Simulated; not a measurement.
# SnC3: what a guessed cell relaxes into

Aim: relax a trial structure of SnC3 and see where it ends.

Program: an electronic-structure code. Level of theory: DFT PBE, scalar-relativistic, plane waves, PAW. These are calculated values, not measurements.

## 1. The structure to begin with

Symmetry: P6/mmm, No. 191, hexagonal system. The conventional cell has a = 6.307 Å, b = 6.307 Å, c = 2.874 Å, α = 90.00°, β = 90.00°, γ = 120.00°. Sn (site symmetry -6m2) is surrounded by 6 C at 2.13 Å. C (site symmetry mm2) is surrounded by 2 C at 2.08 Å and 2 Sn at 2.13 Å.

Coordinates:

```xyz
8
Lattice="6.3068 0.0000 0.0000 -3.1534 5.4619 0.0000 0.0000 0.0000 2.8742" Properties=species:S:1:pos:R:3 pbc="T T T"
Sn    0.0000    3.6413    0.0000
Sn    3.1534    1.8206    0.0000
C     4.5094    1.0378    1.4371
C     3.1534    3.3864    1.4371
C     1.7975    1.0378    1.4371
C    -1.3560    4.4241    1.4371
C     0.0000    2.0755    1.4371
C     1.3560    4.4241    1.4371
```

A structure generator made this guess: 4-, 6-connected net, elements by coordination (P6/mmm, No. 191). The dimensions are guesses.

## 2. Probe: one point on a coarse mesh

File input.yaml:

```yaml
crystal:
  lattice:
    - [6.30684558, 0.0, 0.0]
    - [-3.15342279, 5.46188849, 0.0]
    - [0.0, 0.0, 2.87424343]
  atoms:
    - { symbol: Sn, position: [0.33333333, 0.66666667, 0.0] }
    - { symbol: Sn, position: [0.66666667, 0.33333333, 0.0] }
    - { symbol: C, position: [0.8099998, 0.1900002, 0.5] }
    - { symbol: C, position: [0.8099998, 0.6199996, 0.5] }
    - { symbol: C, position: [0.3800004, 0.1900002, 0.5] }
    - { symbol: C, position: [0.1900002, 0.8099998, 0.5] }
    - { symbol: C, position: [0.1900002, 0.3800004, 0.5] }
    - { symbol: C, position: [0.6199996, 0.8099998, 0.5] }
basis:
  ecutwfc: 420
kpoints:
  mp_grid: { grid: [3, 3, 6] }
hamiltonian:
  xc: pbe
scf:
  occupations: { method: gaussian, width: 0.1 }
  lower_state_search: "off"
output:
  forces: true
  stress: true
  eigenvalues: true
```

Run with:

```console
$ dft run input.yaml --threads 1 --pin off --max-ram 2560MiB --backend cpu --events-out ev --progress --plain --runs-dir out
```

Output, shortened:

```text
[...]
SCF converged after 6 iterations
Free energy (F): -13530.700795 eV
[...]
E sigma→0 (E₀):  -13530.686687 eV
Entropy (-TS):   -0.028215 eV (-3.527 meV/atom)
Fermi energy:    8.964563 eV
[...]
--- Forces (eV/Å), atoms counted from 1 ---
  atom   1  Sn    -0.00000000    -0.00000000     0.00000000
  atom   2  Sn     0.00000000     0.00000000    -0.00000000
  atom   3  C      4.85440477    -2.80269190     0.00000000
  atom   4  C      0.00000000     5.60538380     0.00000000
  atom   5  C     -4.85440477    -2.80269190    -0.00000000
  atom   6  C     -4.85440477     2.80269190     0.00000000
  atom   7  C      0.00000000    -5.60538380    -0.00000000
  atom   8  C      4.85440477     2.80269190     0.00000000
[...]
--- Stress (GPa, compression-positive) ---
      -12.888249       0.000000       0.000000
       -0.000000     -12.888249       0.000000
        0.000000       0.000000      51.694611
  P = ⅓ Tr σ = 8.6394 GPa (86.394 kbar)
--- Band table (eV; the first three rows and the last of 12) ---
[...]
```

Wall time 2.6 s (1 thread of Intel Xeon Platinum 8259CL at 2.50GHz (Skylake/Cascade Lake), shared host); peak memory 0.42 GiB.

The probe gives pressure 8.6 GPa, largest force 5.61 eV/Å, gap on this mesh none (metal). A guess like this is first relaxed loosely on the coarse mesh.

## 3. A loose first relaxation

Changes to input.yaml since step 2:

```diff
@@ -27 +27,6 @@
   eigenvalues: true
+relax:
+  adjacent_minimum: "off"
+  f_tol: 0.04
+  max_steps: 70
+  cell: { stress_tol: 0.4 }
```

Run with:

```console
$ dft run input.yaml --threads 1 --pin off --max-ram 2560MiB --backend cpu --events-out ev --progress --plain --runs-dir out
```

Output:

```text
Warning: RAYON_NUM_THREADS=1 ignored (pool sized by the plan → 1); use --threads N
Engine: dft, x86_64-unknown-linux-gnu
Pseudopotentials: kind: paw
Pseudopotential: Sn, paw, valence charge 14, recommended cutoff 420 eV (normal), Sn.paw
Pseudopotential: C, paw, valence charge 4, recommended cutoff 420 eV (normal), C.paw
Functional definition: PBE
  parameter kappa = 0.804
  parameter beta = 0.06672455060314922
  exchange = pbe_x(kappa = kappa, mu = beta*pi^2/3)
  correlation = pbe_c(beta = beta)
Crystal: 8 atoms, lattice volume = 99.010 Å³
Basis set: ecut = 420 eV, 1953 PW (Γ), exchange–correlation on 90×90×40 points (8 copies of the dense FFT grid, shifted against one another)
Bands: 34, of which v1, the nominal top of the filled ones, is band 26 counted from 1 (25 counted from 0)
Symmetry: 24 space group operations
Space group: P6/mmm (ITA 191), of the structure as read, at distance tolerance 4.6e-5 Å
k-points: 12 of 54
Non-local potential: Sn, projectors of the file, l = 0: 2, l = 1: 2, l = 2: 2, l = 3: 2
Non-local potential: C, projectors of the file, l = 0: 2, l = 1: 2, l = 2: 1
PAW form: soft (Blöchl's): semilocal exchange-correlation on the pseudo side does not see the compensation charge
PAW one-centre angular grid: Sn, 590 points (default); XC on 64 Gauss nodes
PAW one-centre angular grid: C, 110 points (default); XC on 64 Gauss nodes
Initial density: superposition of atomic densities (neutral atoms: chi_scale 0, normalization atom), corrected by the library's trained network
Initial wavefunctions: pseudopotential atomic-orbital guess
Functional: x = pbe(κ = 0.804, μ = 0.2195149727645171), c = pbe(β = 0.06672455060314922)
SCF iter   1: F=—  HF=-13530.703601 eV  |F-HF|=—  |Δ(HF+E_count)|=         —  Δρ=5.39e-3  dr2=2.85e-2  ethr=1.77e-3  ⟨swp⟩=5.8  Hψ=1784  notcnv=0  defer=3
preconditioner: auto → LDOS  [insulator: Δε(μ)=0.154 eV  Ē_g=14.728 eV  σ=0.100 eV  W_gap=0.57  n_scr=20 (ndim 8)  ℏωp=26.9 eV  f_vac=0.036  D(μ)=5.44/eV (n_scr^D=56)  ε∞_Penn≈4.3  β→1.0]
SCF iter   2: F=—  HF=-13530.700594 eV  |F-HF|=—  |Δ(HF+E_count)|=   3.01e-3  Δρ=1.74e-3  dr2=2.16e-3  ethr=5.48e-5  ⟨swp⟩=2.1  Hψ=689  notcnv=0  defer=3
SCF iter   3: F=—  HF=-13530.700743 eV  |F-HF|=—  |Δ(HF+E_count)|=   1.49e-4  Δρ=2.74e-4  dr2=1.07e-4  ethr=4.14e-6  ⟨swp⟩=2.0  Hψ=530  notcnv=0  defer=3
SCF iter   4: F=—  HF=-13530.700748 eV  |F-HF|=—  |Δ(HF+E_count)|=   5.00e-6  Δρ=1.06e-4  dr2=1.03e-5  ethr=2.06e-7  ⟨swp⟩=2.0  Hψ=649  notcnv=0  defer=3
SCF iter   5: F=—  HF=-13530.700794 eV  |F-HF|=—  |Δ(HF+E_count)|=   4.69e-5  Δρ=2.06e-5  dr2=3.84e-7  ethr=1.98e-8  ⟨swp⟩=2.0  Hψ=679  notcnv=0  defer=3
SCF iter   6: F=-13530.700795 eV  HF=-13530.700795 eV  |F-HF|=3.38e-9  |Δ(HF+E_count)|=   2.03e-7  Δρ=5.93e-6  dr2=3.96e-8  ethr=1.92e-10  ⟨swp⟩=10.0  Hψ=1990  notcnv=0
SCF 1 converged in 6 iterations: F = -13530.700795 eV  dr2 = 3.96e-8
relax step   1: F+E_penalty+E_count = -13530.70079469 eV  Δ(F+E_penalty+E_count) = +0.000e0 eV  max|allowed force component| = 5.605e0 eV/Å  Δτ_max = 0.0000 Å  P = +8.639 GPa  Ω = 99.010 Å³  (6 SCF iters, dr2 threshold 1.00e-7 eV, accepted)
Crystal: 8 atoms, lattice volume = 96.621 Å³
Basis set: ecut = 420 eV, 1901 PW (Γ), exchange–correlation on 90×90×40 points (8 copies of the dense FFT grid, shifted against one another)
Initial density: handed on by an earlier stage of this run
Initial wavefunctions: those handed on with the density
iter 1 solved again at ethr=6.97e-4 eV; its pass at ethr=3.10e-3 eV (dr2=3.62e-1 eV) is discarded
SCF iter   1: F=—  HF=-13537.460813 eV  |F-HF|=—  |Δ(HF+E_count)|=         —  Δρ=2.03e-2  dr2=3.71e-1  ethr=6.97e-4  ⟨swp⟩=1.2  Hψ=2402  notcnv=0
preconditioner: auto → LDOS  [metal: Δε(μ)=0.091 eV  Ē_g=15.369 eV  σ=0.100 eV  W_gap=0.42  n_scr=32 (ndim 8)  ℏωp=27.2 eV  f_vac=0.012  D(μ)=5.86/eV (n_scr^D=68)  β→1.0]
SCF iter   2: F=—  HF=-13537.373060 eV  |F-HF|=—  |Δ(HF+E_count)|=   8.78e-2  Δρ=6.09e-3  dr2=2.25e-2  ethr=6.97e-4  ⟨swp⟩=2.9  Hψ=652  notcnv=0
SCF iter   3: F=—  HF=-13537.373510 eV  |F-HF|=—  |Δ(HF+E_count)|=   4.50e-4  Δρ=2.50e-3  dr2=6.59e-3  ethr=4.33e-5  ⟨swp⟩=2.0  Hψ=777  notcnv=0
SCF iter   4: F=—  HF=-13537.371828 eV  |F-HF|=—  |Δ(HF+E_count)|=   1.68e-3  Δρ=6.78e-4  dr2=4.53e-4  ethr=1.27e-5  ⟨swp⟩=2.0  Hψ=735  notcnv=0
SCF iter   5: F=—  HF=-13537.371827 eV  |F-HF|=—  |Δ(HF+E_count)|=   1.59e-6  Δρ=1.15e-4  dr2=5.31e-6  ethr=8.72e-7  ⟨swp⟩=2.0  Hψ=702  notcnv=0
SCF iter   6: F=-13537.371829 eV  HF=-13537.371829 eV  |F-HF|=5.78e-7  |Δ(HF+E_count)|=   2.48e-6  Δρ=2.81e-5  dr2=7.48e-7  ethr=1.54e-9  ⟨swp⟩=8.5  Hψ=2012  notcnv=0
SCF 2 converged in 6 iterations: F = -13537.371829 eV  dr2 = 7.48e-7
relax step   2: F+E_penalty+E_count = -13537.37182859 eV  Δ(F+E_penalty+E_count) = -6.671e0 eV  max|allowed force component| = 4.967e0 eV/Å  Δτ_max = 0.1556 Å  P = -12.814 GPa  Ω = 96.621 Å³  energy of the carried Pulay correction = +6.271e-3 eV  (6 SCF iters, dr2 threshold 8.00e-7 eV, accepted)
Crystal: 8 atoms, lattice volume = 88.892 Å³
Basis set: ecut = 420 eV, 1715 PW (Γ), exchange–correlation on 90×90×40 points (8 copies of the dense FFT grid, shifted against one another)
iter 1 solved again at ethr=2.94e-3 eV; its pass at ethr=3.10e-3 eV (dr2=1.53e0 eV) is discarded
SCF iter   1: F=—  HF=-13544.705731 eV  |F-HF|=—  |Δ(HF+E_count)|=         —  Δρ=3.88e-2  dr2=1.55e0  ethr=2.94e-3  ⟨swp⟩=1.1  Hψ=2475  notcnv=0
preconditioner: auto → Kerker (q_TF=auto, 2.495 Å⁻¹)  [metal: Δε(μ)=0.066 eV  Ē_g=16.491 eV  σ=0.100 eV  W_gap=0.36  n_scr=26 (ndim 8)  ℏωp=28.4 eV  f_vac=0.000  D(μ)=2.85/eV (n_scr^D=26)]
SCF iter   2: F=—  HF=-13544.351334 eV  |F-HF|=—  |Δ(HF+E_count)|=   3.54e-1  Δρ=1.90e-2  dr2=3.68e-1  ethr=2.94e-3  ⟨swp⟩=2.2  Hψ=537  notcnv=0
preconditioner: auto → Resta (q_TF=auto, 2.495 Å⁻¹)  ε∞=3.9  [insulator: Δε(μ)=0.202 eV  Ē_g=16.550 eV  σ=0.100 eV  W_gap=0.73  n_scr=26 (ndim 8)  ℏωp=28.4 eV  f_vac=0.001  D(μ)=2.83/eV (n_scr^D=14)  ε∞_Penn≈3.9]
SCF iter   3: F=—  HF=-13544.244377 eV  |F-HF|=—  |Δ(HF+E_count)|=   1.07e-1  Δρ=2.64e-3  dr2=5.63e-3  ethr=7.07e-4  ⟨swp⟩=2.9  Hψ=695  notcnv=0  defer=15
SCF iter   4: F=—  HF=-13544.245714 eV  |F-HF|=—  |Δ(HF+E_count)|=   1.34e-3  Δρ=6.28e-4  dr2=5.37e-4  ethr=1.08e-5  ⟨swp⟩=2.0  Hψ=607  notcnv=0  defer=16
SCF iter   5: F=—  HF=-13544.246061 eV  |F-HF|=—  |Δ(HF+E_count)|=   3.47e-4  Δρ=1.74e-4  dr2=3.07e-5  ethr=1.03e-6  ⟨swp⟩=2.0  Hψ=571  notcnv=0  defer=16
SCF iter   6: F=—  HF=-13544.246113 eV  |F-HF|=—  |Δ(HF+E_count)|=   5.20e-5  Δρ=4.65e-5  dr2=2.65e-6  ethr=5.91e-8  ⟨swp⟩=2.6  Hψ=734  notcnv=0  defer=16
SCF iter   7: F=-13544.246117 eV  HF=-13544.246116 eV  |F-HF|=8.02e-8  |Δ(HF+E_count)|=   3.69e-6  Δρ=8.84e-6  dr2=5.71e-8  ethr=1.54e-9  ⟨swp⟩=10.9  Hψ=2092  notcnv=0
SCF 3 converged in 7 iterations: F = -13544.246117 eV  dr2 = 5.71e-8
relax step   3: F+E_penalty+E_count = -13544.24611655 eV  Δ(F+E_penalty+E_count) = -6.874e0 eV  max|allowed force component| = 3.517e0 eV/Å  Δτ_max = 0.1951 Å  P = -12.159 GPa  Ω = 88.892 Å³  energy of the carried Pulay correction = +2.766e-2 eV  (7 SCF iters, dr2 threshold 8.00e-7 eV, accepted)
[... from here on, the SCF cycles and remarks between the steps are left out ...]
relax step   4: F+E_penalty+E_count = -13545.97770448 eV  Δ(F+E_penalty+E_count) = -1.732e0 eV  max|allowed force component| = 3.203e-1 eV/Å  Δτ_max = 0.1109 Å  P = +4.508 GPa  Ω = 86.455 Å³  energy of the carried Pulay correction = +3.477e-2 eV  (7 SCF iters, dr2 threshold 8.00e-7 eV, accepted)
relax step   5: F+E_penalty+E_count = -13546.17613593 eV  Δ(F+E_penalty+E_count) = -1.984e-1 eV  max|allowed force component| = 7.627e-1 eV/Å  Δτ_max = 0.0255 Å  P = +2.718 GPa  Ω = 87.975 Å³  energy of the carried Pulay correction = +3.031e-2 eV  (6 SCF iters, dr2 threshold 8.00e-7 eV, accepted)
relax step   6: F+E_penalty+E_count = -13545.72828886 eV  Δ(F+E_penalty+E_count) = +4.478e-1 eV  max|allowed force component| = 2.199e0 eV/Å  Δτ_max = 0.1509 Å  P = +6.199 GPa  Ω = 94.278 Å³  energy of the carried Pulay correction = +1.257e-2 eV  (6 SCF iters, dr2 threshold 8.00e-7 eV, rejected (line search))
relax step   7: F+E_penalty+E_count = -13546.32387443 eV  Δ(F+E_penalty+E_count) = -1.477e-1 eV  max|allowed force component| = 6.901e-2 eV/Å  Δτ_max = 0.0515 Å  P = -0.279 GPa  Ω = 91.254 Å³  energy of the carried Pulay correction = +2.094e-2 eV  (7 SCF iters, accepted)
relax step   8: F+E_penalty+E_count = -13546.32668502 eV  Δ(F+E_penalty+E_count) = -2.811e-3 eV  max|allowed force component| = 9.143e-3 eV/Å  Δτ_max = 0.0009 Å  P = -0.236 GPa  Ω = 91.510 Å³  energy of the carried Pulay correction = +2.022e-2 eV  (6 SCF iters, dr2 threshold 8.00e-7 eV, accepted)
relax step   9: F+E_penalty+E_count = -13546.33541000 eV  Δ(F+E_penalty+E_count) = -8.725e-3 eV  max|allowed force component| = 1.149e-2 eV/Å  Δτ_max = 0.0000 Å  P = -0.320 GPa  Ω = 91.510 Å³  stress off target by 5.33e-1 GPa  SCF on the basis re-selected at this cell (its energy is not comparable with the rows above)  (6 SCF iters)
relax step  10: F+E_penalty+E_count = -13546.33610193 eV  Δ(F+E_penalty+E_count) = -6.919e-4 eV  max|allowed force component| = 3.636e-4 eV/Å  Δτ_max = 0.0012 Å  P = +0.001 GPa  Ω = 91.325 Å³  energy of the carried Pulay correction = +3.466e-4 eV  (6 SCF iters, dr2 threshold 7.11e-7 eV, accepted)
iter 1 solved again at ethr=3.92e-7 eV; its pass at ethr=3.10e-3 eV (dr2=2.04e-4 eV) is discarded
SCF iter   1: F=—  HF=-13546.335694 eV  |F-HF|=—  |Δ(HF+E_count)|=         —  Δρ=1.32e-5  dr2=2.47e-8  ethr=3.92e-7  ⟨swp⟩=3.0  Hψ=2780  notcnv=0
eigensolver tolerance schedule: the retry pair's looser diagonalisation over-reported the residual by 8244.05 of it (diagonalisation noise at an unbounded share of the residual, at the tolerance the schedule requests for it); recorded, not acted on — ethr = c·dr2/N_el stays at c = 1.0e-1
preconditioner: auto → Resta (q_TF=auto, 2.484 Å⁻¹)  ε∞=3.9  [insulator: Δε(μ)=0.703 eV  Ē_g=16.572 eV  σ=0.100 eV  W_gap=0.59  n_scr=26 (ndim 8)  ℏωp=28.0 eV  f_vac=0.002  D(μ)=2.05/eV (n_scr^D=8)  ε∞_Penn≈3.9]
SCF iter   2: F=—  HF=-13546.335680 eV  |F-HF|=—  |Δ(HF+E_count)|=   1.35e-5  Δρ=6.86e-6  dr2=4.80e-9  ethr=4.75e-11  ⟨swp⟩=3.7  Hψ=966  notcnv=0
iter 3 did not close the SCF: its close was put off for the readings that it lacked (scf_convergence_deferred on its scf_iter line)
SCF iter   3: F=-13546.335680 eV  HF=-13546.335680 eV  |F-HF|=1.50e-9  |Δ(HF+E_count)|=   2.59e-8  Δρ=1.73e-6  dr2=4.15e-10  ethr=9.23e-12  ⟨swp⟩=2.1  Hψ=720  notcnv=0
iter 4 did not close the SCF: its close was put off for the readings that it lacked (scf_convergence_deferred on its scf_iter line)
SCF iter   4: F=-13546.335680 eV  HF=-13546.335680 eV  |F-HF|=2.55e-11  |Δ(HF+E_count)|=   1.59e-9  Δρ=2.25e-7  dr2=1.61e-11  ethr=1.00e-12  ⟨swp⟩=2.0  Hψ=698  notcnv=0
iter 5 did not close the SCF: its close was put off for the readings that it lacked (scf_convergence_deferred on its scf_iter line)
SCF iter   5: F=-13546.335680 eV  HF=-13546.335680 eV  |F-HF|=5.46e-12  |Δ(HF+E_count)|=  2.55e-11  Δρ=5.87e-8  dr2=3.18e-12  ethr=1.00e-12  ⟨swp⟩=1.0  Hψ=408  notcnv=0
iter 6 did not close the SCF: its close was put off for the readings that it lacked (scf_convergence_deferred on its scf_iter line)
SCF iter   6: F=-13546.335680 eV  HF=-13546.335680 eV  |F-HF|=5.46e-12  |Δ(HF+E_count)|=  3.64e-12  Δρ=6.76e-9  dr2=5.10e-14  ethr=1.00e-12  ⟨swp⟩=1.0  Hψ=408  notcnv=0
SCF iter   7: F=-13546.335680 eV  HF=-13546.335680 eV  |F-HF|=3.64e-12  |Δ(HF+E_count)|=    0.00e0  Δρ=2.74e-9  dr2=8.87e-15  ethr=1.00e-12  ⟨swp⟩=1.8  Hψ=880  notcnv=0
SCF 11 converged in 7 iterations: F = -13546.335680 eV  dr2 = 8.87e-15
relax step  11: F+E_penalty+E_count = -13546.33568049 eV  Δ(F+E_penalty+E_count) = +4.214e-4 eV  max|allowed force component| = 2.391e-4 eV/Å  Δτ_max = 0.0000 Å  P = -0.004 GPa  Ω = 91.325 Å³  stress off target by 1.76e-2 GPa  SCF on the basis re-selected at this cell (its energy is not comparable with the rows above)  (7 SCF iters)
basis re-selected at this cell: Δ(F+E_penalty+E_count) = +4.214e-4 eV, ΔP = -0.005 GPa vs the last step (what re-selecting the basis moved, of the pressure what is left beyond the Pulay correction that the steps carried, after the strain that the cell walked since its last selection, with what the two solves' SCF thresholds leave and, on support functions, any second-order correction that the steps lacked; it is no measure of the basis error at this ecutwfc). This SCF's stress stands 1.76e-2 GPa from its target on what of the cell is left free (relax.cell.stress_tol is 4.00e-1 GPa) and its largest allowed force component is 2.39e-4 eV/Å (relax.f_tol is 4.00e-2 eV/Å): within both
SCF converged after 7 iterations
Free energy (F): -13546.335680 eV
Harris-Foulkes:  -13546.335680 eV  (|F-HF|=3.64e-12)
Internal energy: -13546.325453 eV  (E = F + TS)
E sigma→0 (E₀):  -13546.330567 eV
Entropy (-TS):   -0.010227 eV (-1.278 meV/atom)
Fermi energy:    10.698987 eV
--- Per-component energies (eV) ---
  E_band       = -88.645130
  E_kinetic    = 905.820059
  E_local      = -2079.356458  (includes V_loc(G=0)·N_el)
  E_nonlocal   = 99.004413
  E_hartree    = 1142.282715
  E_xc         = -1050.249994
  E_vxc        = -545.453741  (∫ρ·V_xc dr)
  E_paw        = -8869.648955  (= ΣΔE_a)
  E_vpaw       = -753.224871  (= ΣTr[D̂ρ^β])
  E_aug_tail   = 0.000040  (compensation charges beyond the density's cutoff)
  E_ewald      = -3694.177272
  E_smearing   = -0.010227  (= −TS)
  E_closure    = -0.000000  (closes the sum)
  Σ components = -13546.335680   (vs F -13546.335680, Δ=0.00e0)
--- Forces (eV/Å), atoms counted from 1 ---
  atom   1  Sn     0.00000000    -0.00000000     0.00000000
  atom   2  Sn    -0.00000000     0.00000000     0.00000000
  atom   3  C     -0.00020708     0.00011956     0.00000000
  atom   4  C     -0.00000000    -0.00023912    -0.00000000
  atom   5  C      0.00020708     0.00011956    -0.00000000
  atom   6  C      0.00020708    -0.00011956    -0.00000000
  atom   7  C      0.00000000     0.00023912     0.00000000
  atom   8  C     -0.00020708    -0.00011956     0.00000000
  max |Σ_I F_I| component: 6.54e-17 eV/Å
--- Stress (GPa, compression-positive) ---
       -0.014321       0.000000      -0.000000
        0.000000      -0.014321       0.000000
       -0.000000       0.000000       0.017626
  P = ⅓ Tr σ = -0.0037 GPa (-0.037 kbar)
--- Band table (eV; the first three rows and the last of 12) ---
  k-point 0: bands = ["-10.7005", "-10.6463", "-10.5804", "-10.5804", "-10.5529", "-10.5529", "-10.4788", "-10.4788", "-10.4507", "-10.4507", "-6.6413", "-3.1680", "-3.1680", "0.2221", "0.2221", "0.2735", "2.2615", "4.0442", "6.7304", "7.8739", "7.8739", "9.2281", "9.2281", "9.5996", "9.5996", "10.6827", "13.9798", "13.9798", "14.3891", "14.3891", "14.5947", "15.8109", "17.1268", "17.4428"]
  k-point 1: bands = ["-10.6298", "-10.5764", "-10.5764", "-10.5712", "-10.5480", "-10.5480", "-10.5163", "-10.5163", "-10.4816", "-10.4816", "-6.4710", "-3.0322", "-3.0322", "0.4414", "0.4414", "0.5244", "2.6676", "4.0968", "5.6497", "7.7670", "7.7670", "9.0727", "9.0727", "9.1948", "9.1948", "10.3482", "12.4368", "12.8205", "12.8205", "15.0069", "15.0069", "15.8987", "16.4536", "17.8952"]
  k-point 2: bands = ["-10.5899", "-10.5899", "-10.5683", "-10.5683", "-10.5567", "-10.5567", "-10.5239", "-10.5239", "-10.4880", "-10.4196", "-6.0899", "-2.7363", "-2.7363", "0.9324", "0.9324", "1.1780", "3.8906", "3.9087", "4.2058", "6.8971", "6.8971", "8.8776", "8.8776", "8.9943", "8.9943", "9.0515", "9.1809", "11.7025", "11.7025", "14.8209", "15.8961", "15.8961", "17.0259", "18.2920"]
  k-point 11: bands = ["-10.6529", "-10.6061", "-10.6061", "-10.6060", "-10.5639", "-10.5507", "-10.5507", "-10.4795", "-10.3715", "-10.3715", "-5.6557", "-2.8636", "-2.8636", "1.1793", "1.1793", "3.5790", "3.5807", "3.5807", "3.8398", "5.9091", "6.1356", "6.1356", "8.3772", "8.3772", "9.2917", "10.1294", "10.1294", "12.1449", "13.0708", "13.0708", "13.5555", "16.9069", "16.9069", "17.3740"]
--- Relaxed structure (9 steps of the walk, 8 accepted, 2 SCFs on fresh bases) ---
  F+E_penalty+E_count = -13546.33568049 eV   max|allowed force component| = 2.391e-4 eV/Å   (the final SCF, on the basis selected at the relaxed cell)
  cell:  # Å, volume = 91.3251 Å³
    - [5.810883706341969, 1.087823991329894e-33, -2.0129503968973713e-33]
    - [-2.9054418531709847, 5.0323729081292194, 8.0002376224174415e-19]
    - [-9.971410498774603e-34, 4.210014625292767e-19, 3.1230223409225877]
  atoms:
    - { symbol: Sn, position: [0.33333333333333326, 0.6666666666666664, -2.407412430484045e-35] }
    - { symbol: Sn, position: [0.6666666666666665, 0.3333333333333333, 1.4444474582904269e-34] }
    - { symbol: C, position: [0.8591033262138348, 0.14089667378616505, 0.49999999999999994] }
    - { symbol: C, position: [0.8591033262138348, 0.7182066524276698, 0.49999999999999994] }
    - { symbol: C, position: [0.28179334757233016, 0.14089667378616508, 0.49999999999999994] }
    - { symbol: C, position: [0.14089667378616505, 0.8591033262138347, 0.49999999999999994] }
    - { symbol: C, position: [0.14089667378616505, 0.2817933475723301, 0.49999999999999994] }
    - { symbol: C, position: [0.7182066524276697, 0.8591033262138347, 0.49999999999999994] }
```

Run time: 36 s. Hardware: 1 thread of Intel Xeon Platinum 8259CL at 2.50GHz (Skylake/Cascade Lake), shared host; peak memory 0.44 GiB.

The steps of the relaxation:

```
step  energy from step 1 (eV/cell)  largest force component (eV/Å)  pressure (GPa)  volume (Å³)
   1                        0.0000                          5.6054            8.64        99.01
   2                       -6.6710                          4.9672          -12.81        96.62
   3                      -13.5453                          3.5165          -12.16        88.89
   4                      -15.2769                          0.3203            4.51        86.46
   5                      -15.4753                          0.7627            2.72        87.97
   6                      -15.0275                          2.1991            6.20        94.28
   7                      -15.6231                          0.0690           -0.28        91.25
   8                      -15.6259                          0.0091           -0.24        91.51
   9                      -15.6346                          0.0115           -0.32        91.51
  10                      -15.6353                          0.0004            0.00        91.33
  11                      -15.6349                          0.0002            0.00        91.33
```

Step 1 is the start. Steps 9, 11 each repeat the geometry before them on a plane-wave basis chosen anew, so the energy can jump there without any move. Step 6 was tried and not accepted.

|  | before | after | change |
| --- | --- | --- | --- |
| a (Å) | 6.307 | 5.811 | -7.9 % |
| b (Å) | 6.307 | 5.811 | -7.9 % |
| c (Å) | 2.874 | 3.123 | +8.7 % |
| volume (Å³/atom) | 12.38 | 11.42 | -7.8 % |
| shortest distance (Å) | 2.076 | 1.418 | -31.7 % |
| space group (0.01 Å) | P6/mmm | P6/mmm | same |

The run keeps the 24 symmetry operations of the start, so it could not have lowered the symmetry.

(Continued in part 2 of 2.)
